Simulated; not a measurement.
# C12H20O4Sn: relaxing the atoms, batch in weak fields and harmonic vibrations, part 2 of 4

The task, for C12H20O4Sn: 4 runs in a chain (relaxing the atoms, batch in weak fields and harmonic vibrations).

DFT PBE+D3(BJ), Gaussian basis def2-SVP, and further levels as typed in the inputs. The steps go on from the part before.

**3. Relaxing the atoms: PBE+D3(BJ), Gaussian basis def2-TZVP**

It takes the final geometry of step 2.

Input file input.yaml:

```yaml
relax:
  f_tol: 0.001
  max_steps: 200
crystal:
  periodic: [false, false, false]
  atoms:
    - { symbol: Sn, position_ang: [-1.101e-05, -0.00317739, -0.00013361] }
    - { symbol: O, position_ang: [1.65049407, 1.51424943, -0.12045733] }
    - { symbol: O, position_ang: [1.65591674, -1.51593761, -0.12108472] }
    - { symbol: C, position_ang: [2.89862561, 1.2757238, 0.0413263] }
    - { symbol: C, position_ang: [2.90306797, -1.27333323, 0.0410067] }
    - { symbol: C, position_ang: [3.51193254, 0.0023184, 0.15828355] }
    - { symbol: H, position_ang: [4.60143674, 0.00423091, 0.29629824] }
    - { symbol: C, position_ang: [3.77572291, 2.50925799, 0.09257631] }
    - { symbol: H, position_ang: [3.64274204, 3.08630738, -0.84544122] }
    - { symbol: H, position_ang: [3.4291058, 3.16641091, 0.916214] }
    - { symbol: H, position_ang: [4.84744877, 2.27792297, 0.23157972] }
    - { symbol: C, position_ang: [3.78455045, -2.50376804, 0.09227961] }
    - { symbol: H, position_ang: [3.65102896, -3.08311837, -0.84422202] }
    - { symbol: H, position_ang: [4.85583593, -2.26859717, 0.2282415] }
    - { symbol: H, position_ang: [3.44229177, -3.16045697, 0.91814216] }
    - { symbol: O, position_ang: [-1.65042439, 1.51401274, 0.12042858] }
    - { symbol: O, position_ang: [-1.6559191, -1.51621203, 0.12091613] }
    - { symbol: C, position_ang: [-2.89858122, 1.27549851, -0.04116764] }
    - { symbol: C, position_ang: [-2.90307228, -1.27356611, -0.04107896] }
    - { symbol: C, position_ang: [-3.51191855, 0.00210704, -0.15816809] }
    - { symbol: H, position_ang: [-4.60143803, 0.00404901, -0.29607035] }
    - { symbol: C, position_ang: [-3.77568521, 2.50904184, -0.09227252] }
    - { symbol: H, position_ang: [-3.64241624, 3.08615237, 0.84566445] }
    - { symbol: H, position_ang: [-3.42931376, 3.16613943, -0.91606041] }
    - { symbol: H, position_ang: [-4.84745686, 2.27771189, -0.23094651] }
    - { symbol: C, position_ang: [-3.78458469, -2.50398038, -0.0923716] }
    - { symbol: H, position_ang: [-3.6511711, -3.08329661, 0.84416776] }
    - { symbol: H, position_ang: [-4.85585026, -2.26878278, -0.22843881] }
    - { symbol: H, position_ang: [-3.44225828, -3.16070823, -0.91817281] }
    - { symbol: C, position_ang: [0.17118521, -0.00668881, 2.14195158] }
    - { symbol: H, position_ang: [-0.33881892, 0.89559381, 2.52644536] }
    - { symbol: H, position_ang: [-0.32554635, -0.91804261, 2.52245089] }
    - { symbol: H, position_ang: [1.23962175, 0.00045495, 2.42535054] }
    - { symbol: C, position_ang: [-0.17120308, -0.0063657, -2.14221435] }
    - { symbol: H, position_ang: [-1.23964558, 0.00045198, -2.42557822] }
    - { symbol: H, position_ang: [0.33853489, 0.89601699, -2.526827] }
    - { symbol: H, position_ang: [0.32577275, -0.91762031, -2.5226172] }
basis:
  gaussian: { orbitals: def2-TZVP }
hamiltonian:
  xc: pbe
  dispersion: d3bj
```

The run is started by

```console
dft run input.yaml --threads 8 --pin off --max-ram 20480MiB --backend cpu --events-out ev --progress --plain --runs-dir out
```

Output:

```text
Warning: RAYON_NUM_THREADS=8 ignored (pool sized by the plan → 8); use --threads N
The last accepted step is kept in <dir> (removed where the run ends without a failure and the disk answers)
Engine: dft, x86_64-unknown-linux-gnu
Functional definition: PBE
  parameter kappa = 0.804
  parameter beta = 0.06672455060314922
  exchange = pbe_x(kappa = kappa, mu = beta*pi^2/3)
  correlation = pbe_c(beta = beta)
4032 factors; their error is unknown
mean field evaluation 1: about -26723.0233 eV, gradient 1.6e2 eV
mean field evaluation 2: about -26656.2908 eV, gradient 2.2e2 eV
mean field evaluation 4: about -26772.1177 eV, gradient 3.6e1 eV
mean field evaluation 8: about -26774.6032 eV, gradient 5.1e-1 eV
mean field evaluation 16: about -26774.4905 eV, gradient 6.6e-2 eV
mean field -26774.49051944 eV, -983.9443781880 hartree, gradient 1.7e-5 eV, S^2 0.000000; 0 other end points of the search recorded, 0 dependent functions left out
the calculation of the forces begins
reference -26774.49060559 eV, -983.9443813540 hartree; 73, 73 occupied and 593, 593 virtual orbitals, 4032 factors
relax step   1: F+E_penalty+E_count = -26775.60364854 eV  Δ(F+E_penalty+E_count) = +0.000e0 eV  max|allowed force component| = 3.063e-1 eV/Å  Δτ_max = 0.0000 Å  (43 SCF iters, accepted)
these checks for a lower state are left out or cut short: starts, cluster_reference, orbital_swaps, neighbouring_geometries, increment
4032 factors; their error is unknown
mean field evaluation 32: about -26774.5168 eV, gradient 9.3e-1 eV
mean field -26774.51803971 eV, -983.9453895394 hartree, gradient 1.7e-5 eV, S^2 0.000000; 0 other end points of the search recorded, 0 dependent functions left out
the calculation of the forces begins
reference -26774.51812537 eV, -983.9453926872 hartree; 73, 73 occupied and 593, 593 virtual orbitals, 4032 factors
relax step   2: F+E_penalty+E_count = -26775.63881211 eV  Δ(F+E_penalty+E_count) = -3.516e-2 eV  max|allowed force component| = 9.370e-2 eV/Å  Δτ_max = 0.0283 Å  (38 SCF iters, accepted)
these checks for a lower state are left out or cut short: starts, cluster_reference, orbital_swaps, neighbouring_geometries, increment
4032 factors; their error is unknown
mean field -26774.52014293 eV, -983.9454668310 hartree, gradient 2.1e-5 eV, S^2 0.000000; 0 other end points of the search recorded, 0 dependent functions left out
the calculation of the forces begins
reference -26774.52022848 eV, -983.9454699750 hartree; 73, 73 occupied and 593, 593 virtual orbitals, 4032 factors
relax step   3: F+E_penalty+E_count = -26775.64149689 eV  Δ(F+E_penalty+E_count) = -2.685e-3 eV  max|allowed force component| = 3.477e-2 eV/Å  Δτ_max = 0.0147 Å  (38 SCF iters, accepted)
[... from here on, the SCF cycles and remarks between the steps are left out ...]
relax step   4: F+E_penalty+E_count = -26775.64228417 eV  Δ(F+E_penalty+E_count) = -7.873e-4 eV  max|allowed force component| = 1.366e-2 eV/Å  Δτ_max = 0.0111 Å  (38 SCF iters, accepted)
relax step   5: F+E_penalty+E_count = -26775.64241098 eV  Δ(F+E_penalty+E_count) = -1.268e-4 eV  max|allowed force component| = 9.899e-3 eV/Å  Δτ_max = 0.0025 Å  (38 SCF iters, accepted)
relax step   6: F+E_penalty+E_count = -26775.64242167 eV  Δ(F+E_penalty+E_count) = -1.069e-5 eV  max|allowed force component| = 5.745e-3 eV/Å  Δτ_max = 0.0010 Å  (38 SCF iters, accepted)
relax step   7: F+E_penalty+E_count = -26775.64243102 eV  Δ(F+E_penalty+E_count) = -9.350e-6 eV  max|allowed force component| = 2.432e-3 eV/Å  Δτ_max = 0.0016 Å  (38 SCF iters, accepted)
relax step   8: F+E_penalty+E_count = -26775.64243824 eV  Δ(F+E_penalty+E_count) = -7.211e-6 eV  max|allowed force component| = 4.119e-3 eV/Å  Δτ_max = 0.0021 Å  (38 SCF iters, accepted)
relax step   9: F+E_penalty+E_count = -26775.64244510 eV  Δ(F+E_penalty+E_count) = -6.863e-6 eV  max|allowed force component| = 4.841e-3 eV/Å  Δτ_max = 0.0023 Å  (38 SCF iters, accepted)
relax step  10: F+E_penalty+E_count = -26775.64245740 eV  Δ(F+E_penalty+E_count) = -1.230e-5 eV  max|allowed force component| = 5.322e-3 eV/Å  Δτ_max = 0.0056 Å  (38 SCF iters, accepted)
relax step  11: F+E_penalty+E_count = -26775.64246385 eV  Δ(F+E_penalty+E_count) = -6.448e-6 eV  max|allowed force component| = 2.390e-3 eV/Å  Δτ_max = 0.0038 Å  (39 SCF iters, accepted)
relax step  12: F+E_penalty+E_count = -26775.64245945 eV  Δ(F+E_penalty+E_count) = +4.398e-6 eV  max|allowed force component| = 3.873e-3 eV/Å  Δτ_max = 0.0061 Å  (38 SCF iters, rejected (line search))
relax step  13: F+E_penalty+E_count = -26775.64246859 eV  Δ(F+E_penalty+E_count) = -4.740e-6 eV  max|allowed force component| = 1.841e-3 eV/Å  Δτ_max = 0.0030 Å  (38 SCF iters, accepted)
relax step  14: F+E_penalty+E_count = -26775.64246992 eV  Δ(F+E_penalty+E_count) = -1.336e-6 eV  max|allowed force component| = 1.357e-3 eV/Å  Δτ_max = 0.0014 Å  (39 SCF iters, accepted)
relax step  15: F+E_penalty+E_count = -26775.64247089 eV  Δ(F+E_penalty+E_count) = -9.651e-7 eV  max|allowed force component| = 1.247e-3 eV/Å  Δτ_max = 0.0008 Å  (38 SCF iters, accepted)
relax step  16: F+E_penalty+E_count = -26775.64247747 eV  Δ(F+E_penalty+E_count) = -6.586e-6 eV  max|allowed force component| = 2.267e-3 eV/Å  Δτ_max = 0.0077 Å  (39 SCF iters, accepted)
relax step  17: F+E_penalty+E_count = -26775.64248903 eV  Δ(F+E_penalty+E_count) = -1.156e-5 eV  max|allowed force component| = 4.180e-3 eV/Å  Δτ_max = 0.0149 Å  (38 SCF iters, accepted)
relax step  18: F+E_penalty+E_count = -26775.64199167 eV  Δ(F+E_penalty+E_count) = +4.974e-4 eV  max|allowed force component| = 7.426e-2 eV/Å  Δτ_max = 0.1300 Å  (36 SCF iters, rejected (line search))
relax step  19: F+E_penalty+E_count = -26775.64251465 eV  Δ(F+E_penalty+E_count) = -2.562e-5 eV  max|allowed force component| = 5.554e-3 eV/Å  Δτ_max = 0.0179 Å  (38 SCF iters, accepted)
relax step  20: F+E_penalty+E_count = -26775.64255104 eV  Δ(F+E_penalty+E_count) = -3.639e-5 eV  max|allowed force component| = 7.352e-3 eV/Å  Δτ_max = 0.0201 Å  (38 SCF iters, accepted)
relax step  21: F+E_penalty+E_count = -26775.64259326 eV  Δ(F+E_penalty+E_count) = -4.222e-5 eV  max|allowed force component| = 1.108e-2 eV/Å  Δτ_max = 0.0192 Å  (38 SCF iters, accepted)
relax step  22: F+E_penalty+E_count = -26775.63985773 eV  Δ(F+E_penalty+E_count) = +2.736e-3 eV  max|allowed force component| = 1.802e-1 eV/Å  Δτ_max = 0.1900 Å  (36 SCF iters, rejected (line search))
relax step  23: F+E_penalty+E_count = -26775.64278561 eV  Δ(F+E_penalty+E_count) = -1.923e-4 eV  max|allowed force component| = 1.377e-2 eV/Å  Δτ_max = 0.0305 Å  (37 SCF iters, accepted)
relax step  24: F+E_penalty+E_count = -26775.64313341 eV  Δ(F+E_penalty+E_count) = -3.478e-4 eV  max|allowed force component| = 3.629e-2 eV/Å  Δτ_max = 0.0986 Å  (36 SCF iters, accepted)
relax step  25: F+E_penalty+E_count = -26775.64233543 eV  Δ(F+E_penalty+E_count) = +7.980e-4 eV  max|allowed force component| = 1.484e-1 eV/Å  Δτ_max = 0.1280 Å  (36 SCF iters, rejected (line search))
relax step  26: F+E_penalty+E_count = -26775.64377864 eV  Δ(F+E_penalty+E_count) = -6.452e-4 eV  max|allowed force component| = 4.803e-2 eV/Å  Δτ_max = 0.0557 Å  (37 SCF iters, accepted)
relax step  27: F+E_penalty+E_count = -26775.64398929 eV  Δ(F+E_penalty+E_count) = -2.106e-4 eV  max|allowed force component| = 7.912e-2 eV/Å  Δτ_max = 0.0727 Å  (37 SCF iters, accepted)
relax step  28: F+E_penalty+E_count = -26775.64447325 eV  Δ(F+E_penalty+E_count) = -4.840e-4 eV  max|allowed force component| = 1.108e-1 eV/Å  Δτ_max = 0.0637 Å  (37 SCF iters, accepted)
relax step  29: F+E_penalty+E_count = -26775.64526187 eV  Δ(F+E_penalty+E_count) = -7.886e-4 eV  max|allowed force component| = 7.258e-2 eV/Å  Δτ_max = 0.0199 Å  (38 SCF iters, accepted)
relax step  30: F+E_penalty+E_count = -26775.64590139 eV  Δ(F+E_penalty+E_count) = -6.395e-4 eV  max|allowed force component| = 3.651e-2 eV/Å  Δτ_max = 0.0206 Å  (38 SCF iters, accepted)
relax step  31: F+E_penalty+E_count = -26775.64645155 eV  Δ(F+E_penalty+E_count) = -5.502e-4 eV  max|allowed force component| = 2.862e-2 eV/Å  Δτ_max = 0.0355 Å  (38 SCF iters, accepted)
relax step  32: F+E_penalty+E_count = -26775.64567368 eV  Δ(F+E_penalty+E_count) = +7.779e-4 eV  max|allowed force component| = 1.860e-1 eV/Å  Δτ_max = 0.1962 Å  (36 SCF iters, rejected (line search))
relax step  33: F+E_penalty+E_count = -26775.64783814 eV  Δ(F+E_penalty+E_count) = -1.387e-3 eV  max|allowed force component| = 2.484e-2 eV/Å  Δτ_max = 0.0957 Å  (36 SCF iters, accepted)
relax step  34: F+E_penalty+E_count = -26775.64859067 eV  Δ(F+E_penalty+E_count) = -7.525e-4 eV  max|allowed force component| = 6.728e-2 eV/Å  Δτ_max = 0.0986 Å  (36 SCF iters, accepted)
relax step  35: F+E_penalty+E_count = -26775.64881741 eV  Δ(F+E_penalty+E_count) = -2.267e-4 eV  max|allowed force component| = 5.902e-2 eV/Å  Δτ_max = 0.0112 Å  (39 SCF iters, accepted)
relax step  36: F+E_penalty+E_count = -26775.64941388 eV  Δ(F+E_penalty+E_count) = -5.965e-4 eV  max|allowed force component| = 3.542e-2 eV/Å  Δτ_max = 0.1185 Å  (36 SCF iters, accepted)
relax step  37: F+E_penalty+E_count = -26775.64962596 eV  Δ(F+E_penalty+E_count) = -2.121e-4 eV  max|allowed force component| = 5.205e-2 eV/Å  Δτ_max = 0.0426 Å  (37 SCF iters, accepted)
relax step  38: F+E_penalty+E_count = -26775.64976014 eV  Δ(F+E_penalty+E_count) = -1.342e-4 eV  max|allowed force component| = 2.489e-2 eV/Å  Δτ_max = 0.0324 Å  (38 SCF iters, accepted)
relax step  39: F+E_penalty+E_count = -26775.64996175 eV  Δ(F+E_penalty+E_count) = -2.016e-4 eV  max|allowed force component| = 3.859e-3 eV/Å  Δτ_max = 0.0056 Å  (39 SCF iters, accepted)
relax step  40: F+E_penalty+E_count = -26775.64996655 eV  Δ(F+E_penalty+E_count) = -4.799e-6 eV  max|allowed force component| = 2.366e-3 eV/Å  Δτ_max = 0.0008 Å  (39 SCF iters, accepted)
relax step  41: F+E_penalty+E_count = -26775.64996901 eV  Δ(F+E_penalty+E_count) = -2.461e-6 eV  max|allowed force component| = 1.892e-3 eV/Å  Δτ_max = 0.0009 Å  (39 SCF iters, accepted)
relax step  42: F+E_penalty+E_count = -26775.64997405 eV  Δ(F+E_penalty+E_count) = -5.034e-6 eV  max|allowed force component| = 2.202e-3 eV/Å  Δτ_max = 0.0032 Å  (39 SCF iters, accepted)
relax step  43: F+E_penalty+E_count = -26775.64997746 eV  Δ(F+E_penalty+E_count) = -3.418e-6 eV  max|allowed force component| = 2.354e-3 eV/Å  Δτ_max = 0.0030 Å  (38 SCF iters, accepted)
relax step  44: F+E_penalty+E_count = -26775.64998036 eV  Δ(F+E_penalty+E_count) = -2.900e-6 eV  max|allowed force component| = 4.234e-3 eV/Å  Δτ_max = 0.0051 Å  (38 SCF iters, accepted)
relax step  45: F+E_penalty+E_count = -26775.64998311 eV  Δ(F+E_penalty+E_count) = -2.751e-6 eV  max|allowed force component| = 3.400e-3 eV/Å  Δτ_max = 0.0017 Å  (39 SCF iters, accepted)
relax step  46: F+E_penalty+E_count = -26775.64998458 eV  Δ(F+E_penalty+E_count) = -1.469e-6 eV  max|allowed force component| = 1.747e-3 eV/Å  Δτ_max = 0.0009 Å  (39 SCF iters, accepted)
relax step  47: F+E_penalty+E_count = -26775.64998601 eV  Δ(F+E_penalty+E_count) = -1.428e-6 eV  max|allowed force component| = 1.359e-3 eV/Å  Δτ_max = 0.0017 Å  (39 SCF iters, accepted)
relax step  48: F+E_penalty+E_count = -26775.64998686 eV  Δ(F+E_penalty+E_count) = -8.526e-7 eV  max|allowed force component| = 2.438e-3 eV/Å  Δτ_max = 0.0015 Å  (39 SCF iters, accepted)
relax step  49: F+E_penalty+E_count = -26775.64998783 eV  Δ(F+E_penalty+E_count) = -9.705e-7 eV  max|allowed force component| = 2.954e-3 eV/Å  Δτ_max = 0.0025 Å  (39 SCF iters, accepted)
relax step  50: F+E_penalty+E_count = -26775.64998846 eV  Δ(F+E_penalty+E_count) = -6.231e-7 eV  max|allowed force component| = 1.839e-3 eV/Å  Δτ_max = 0.0014 Å  (38 SCF iters, accepted)
relax step  51: F+E_penalty+E_count = -26775.64998881 eV  Δ(F+E_penalty+E_count) = -3.490e-7 eV  max|allowed force component| = 1.186e-3 eV/Å  Δτ_max = 0.0012 Å  (39 SCF iters, accepted)
relax step  52: F+E_penalty+E_count = -26775.64998899 eV  Δ(F+E_penalty+E_count) = -1.820e-7 eV  max|allowed force component| = 1.261e-3 eV/Å  Δτ_max = 0.0004 Å  (39 SCF iters, accepted)
these checks for a lower state are left out or cut short: starts, cluster_reference, orbital_swaps, neighbouring_geometries, increment
4032 factors; their error is unknown
mean field -26774.53295840 eV, -983.9459377909 hartree, gradient 2.2e-5 eV, S^2 0.000000; 0 other end points of the search recorded, 0 dependent functions left out
the calculation of the forces begins
reference -26774.53304381 eV, -983.9459409296 hartree; 73, 73 occupied and 593, 593 virtual orbitals, 4032 factors
relax step  53: F+E_penalty+E_count = -26775.64998916 eV  Δ(F+E_penalty+E_count) = -1.673e-7 eV  max|allowed force component| = 7.243e-4 eV/Å  Δτ_max = 0.0004 Å  (39 SCF iters, accepted)
4032 factors; their error is unknown
mean field evaluation 416: about -26774.5330 eV, gradient 8.6e-2 eV
mean field -26774.53295840 eV, -983.9459377909 hartree, gradient 2.2e-5 eV, S^2 0.000000; 1 other end points of the search recorded, 0 dependent functions left out
the calculation of the forces begins
reference -26774.53304381 eV, -983.9459409296 hartree; 73, 73 occupied and 593, 593 virtual orbitals, 4032 factors
Total energy: -26775.65007456 eV, -983.9869910528 hartree
Atom 0 at     0.000025    -0.234880    -0.000125 Å, force    -0.000251     0.000132    -0.000222 eV/Å
Atom 1 at     1.452114     1.408320    -0.099367 Å, force    -0.000145    -0.000057    -0.000053 eV/Å
Atom 2 at     1.853180    -1.572209    -0.143054 Å, force     0.000100    -0.000007    -0.000104 eV/Å
Atom 3 at     2.724757     1.326502     0.051614 Å, force     0.000153    -0.000222     0.000035 eV/Å
Atom 4 at     3.056016    -1.184662     0.022114 Å, force    -0.000205    -0.000015    -0.000012 eV/Å
Atom 5 at     3.494883     0.154014     0.145815 Å, force     0.000090     0.000210     0.000048 eV/Å
Atom 6 at     4.566013     0.297022     0.279921 Å, force    -0.000012     0.000035    -0.000009 eV/Å
Atom 7 at     3.428144     2.660852     0.115579 Å, force     0.000152     0.000179     0.000003 eV/Å
Atom 8 at     3.221819     3.221211    -0.808316 Å, force     0.000003    -0.000038     0.000016 eV/Å
Atom 9 at     3.010142     3.250253     0.944899 Å, force    -0.000056    -0.000001    -0.000035 eV/Å
Atom 10 at     4.512075     2.562598     0.246317 Å, force    -0.000087    -0.000153    -0.000037 eV/Å
Atom 11 at     4.089980    -2.286212     0.070034 Å, force     0.000215    -0.000028    -0.000075 eV/Å
Atom 12 at     4.045216    -2.862168    -0.866048 Å, force    -0.000106     0.000015     0.000069 eV/Å
Atom 13 at     5.108941    -1.908509     0.215149 Å, force    -0.000034    -0.000009     0.000019 eV/Å
Atom 14 at     3.837935    -2.981207     0.884462 Å, force    -0.000064     0.000046     0.000047 eV/Å
Atom 15 at    -1.452163     1.408249     0.099310 Å, force     0.000057    -0.000097    -0.000083 eV/Å
Atom 16 at    -1.853103    -1.572257     0.142567 Å, force    -0.000453    -0.000048     0.000209 eV/Å
Atom 17 at    -2.724832     1.326426    -0.051476 Å, force     0.000199    -0.000307     0.000600 eV/Å
Atom 18 at    -3.055999    -1.184746    -0.022303 Å, force     0.000724     0.000066    -0.000101 eV/Å
Atom 19 at    -3.494949     0.153933    -0.145683 Å, force    -0.000017     0.000076    -0.000131 eV/Å
Atom 20 at    -4.566111     0.296923    -0.279547 Å, force    -0.000030     0.000053    -0.000032 eV/Å
Atom 21 at    -3.428254     2.660771    -0.115073 Å, force    -0.000188     0.000231    -0.000274 eV/Å
Atom 22 at    -3.221683     3.221016     0.808834 Å, force    -0.000004    -0.000062     0.000010 eV/Å
Atom 23 at    -3.010489     3.250284    -0.944435 Å, force     0.000024     0.000009     0.000060 eV/Å
Atom 24 at    -4.512216     2.562510    -0.245534 Å, force     0.000045    -0.000112     0.000027 eV/Å
Atom 25 at    -4.089901    -2.286345    -0.070252 Å, force    -0.000279    -0.000016     0.000199 eV/Å
Atom 26 at    -4.044899    -2.862501     0.865696 Å, force     0.000080    -0.000013    -0.000071 eV/Å
Atom 27 at    -5.108912    -1.908665    -0.215062 Å, force    -0.000012    -0.000031    -0.000044 eV/Å
Atom 28 at    -3.837993    -2.981148    -0.884884 Å, force     0.000083     0.000065    -0.000076 eV/Å
Atom 29 at     0.165272    -0.461719     2.116907 Å, force    -0.000150    -0.000284     0.000028 eV/Å
Atom 30 at    -0.611063     0.148364     2.592360 Å, force     0.000058     0.000106     0.000033 eV/Å
Atom 31 at     0.015648    -1.519899     2.359627 Å, force    -0.000044     0.000060    -0.000052 eV/Å
Atom 32 at     1.161961    -0.135114     2.435300 Å, force     0.000010     0.000139    -0.000037 eV/Å
Atom 33 at    -0.165207    -0.461422    -2.117193 Å, force     0.000014    -0.000316     0.000056 eV/Å
Atom 34 at    -1.161911    -0.134805    -2.435532 Å, force     0.000049     0.000168     0.000038 eV/Å
Atom 35 at     0.611106     0.148774    -2.592527 Å, force    -0.000002     0.000155    -0.000160 eV/Å
Atom 36 at    -0.015545    -1.519554    -2.360092 Å, force     0.000081     0.000070     0.000110 eV/Å
Dipole moment:     0.000017     0.098673     0.000115 e Å
```

Wall time 8.7 min (8 threads of Intel Xeon Platinum 8488C (Sapphire Rapids), shared host); peak memory 2.9 GiB.

The steps of the relaxation:

| step | E - E(step 1) (eV) | largest force component (eV/Å) |
| --- | --- | --- |
| 1 | 0.0000 | 0.3063 |
| 2 | -0.0352 | 0.0937 |
| 3 | -0.0378 | 0.0348 |
| 4 | -0.0386 | 0.0137 |
| 5 | -0.0388 | 0.0099 |
| 6 | -0.0388 | 0.0057 |
| 7 | -0.0388 | 0.0024 |
| 8 | -0.0388 | 0.0041 |
| 9 | -0.0388 | 0.0048 |
| 10 | -0.0388 | 0.0053 |
| 11 | -0.0388 | 0.0024 |
| 12 | -0.0388 | 0.0039 |
| 13 | -0.0388 | 0.0018 |
| 14 | -0.0388 | 0.0014 |
| 15 | -0.0388 | 0.0012 |
| 16 | -0.0388 | 0.0023 |
| 17 | -0.0388 | 0.0042 |
| 18 | -0.0383 | 0.0743 |
| 19 | -0.0389 | 0.0056 |
| 20 | -0.0389 | 0.0074 |
| 21 | -0.0389 | 0.0111 |
| 22 | -0.0362 | 0.1802 |
| 23 | -0.0391 | 0.0138 |
| 24 | -0.0395 | 0.0363 |
| 25 | -0.0387 | 0.1484 |
| 26 | -0.0401 | 0.0480 |
| 27 | -0.0403 | 0.0791 |
| 28 | -0.0408 | 0.1108 |
| 29 | -0.0416 | 0.0726 |
| 30 | -0.0423 | 0.0365 |
| 31 | -0.0428 | 0.0286 |
| 32 | -0.0420 | 0.1860 |
| 33 | -0.0442 | 0.0248 |
| 34 | -0.0449 | 0.0673 |
| 35 | -0.0452 | 0.0590 |
| 36 | -0.0458 | 0.0354 |
| 37 | -0.0460 | 0.0521 |
| 38 | -0.0461 | 0.0249 |
| 39 | -0.0463 | 0.0039 |
| 40 | -0.0463 | 0.0024 |
| 41 | -0.0463 | 0.0019 |
| 42 | -0.0463 | 0.0022 |
| 43 | -0.0463 | 0.0024 |
| 44 | -0.0463 | 0.0042 |
| 45 | -0.0463 | 0.0034 |
| 46 | -0.0463 | 0.0017 |
| 47 | -0.0463 | 0.0014 |
| 48 | -0.0463 | 0.0024 |
| 49 | -0.0463 | 0.0030 |
| 50 | -0.0463 | 0.0018 |
| 51 | -0.0463 | 0.0012 |
| 52 | -0.0463 | 0.0013 |
| 53 | -0.0463 | 0.0007 |

Step 1 is the start. Steps 12, 18, 22, 25, 32 were tried and not accepted.

Before: Bond lengths (14 of 38 bonds, heavy atoms first): Sn1–O2 2.245 Å, Sn1–O3 2.246 Å, O2–C4 1.281 Å, O3–C5 1.281 Å, C4–C6 1.418 Å, C5–C6 1.418 Å, C4–C8 1.514 Å, C5–C12 1.514 Å, Sn1–O16 2.245 Å, Sn1–O17 2.246 Å, O16–C18 1.281 Å, O17–C19 1.281 Å, C18–C20 1.418 Å, C19–C20 1.418 Å. Angles (14 of 73 angles, heavy atoms first): Sn1–O2–C4 125.7°, O2–Sn1–O3 84.9°, O2–Sn1–O16 95.0°, O2–Sn1–O17 179.8°, O2–Sn1–C30 89.8°, O2–Sn1–C34 90.4°, O3–Sn1–O16 179.8°, O3–Sn1–O17 95.3°, O3–Sn1–C30 89.6°, O3–Sn1–C34 90.2°, O16–Sn1–O17 84.9°, O16–Sn1–C30 90.4°, O16–Sn1–C34 89.8°, O17–Sn1–C30 90.2°.

After: Bond lengths (14 of 38 bonds, heavy atoms first): Sn1–O2 2.195 Å, Sn1–O3 2.290 Å, O2–C4 1.284 Å, O3–C5 1.274 Å, C4–C6 1.406 Å, C5–C6 1.414 Å, C4–C8 1.510 Å, C5–C12 1.512 Å, Sn1–O16 2.195 Å, Sn1–O17 2.290 Å, O16–C18 1.284 Å, O17–C19 1.274 Å, C18–C20 1.406 Å, C19–C20 1.414 Å. Angles (14 of 73 angles, heavy atoms first): Sn1–O2–C4 127.1°, O2–Sn1–O3 84.2°, O2–Sn1–O16 83.1°, O2–Sn1–O17 167.3°, O2–Sn1–C30 94.2°, O2–Sn1–C34 94.9°, O3–Sn1–O16 167.3°, O3–Sn1–O17 108.5°, O3–Sn1–C30 86.4°, O3–Sn1–C34 86.5°, O16–Sn1–O17 84.2°, O16–Sn1–C30 94.9°, O16–Sn1–C34 94.2°, O17–Sn1–C30 86.5°.

[end of part 2 of 4]
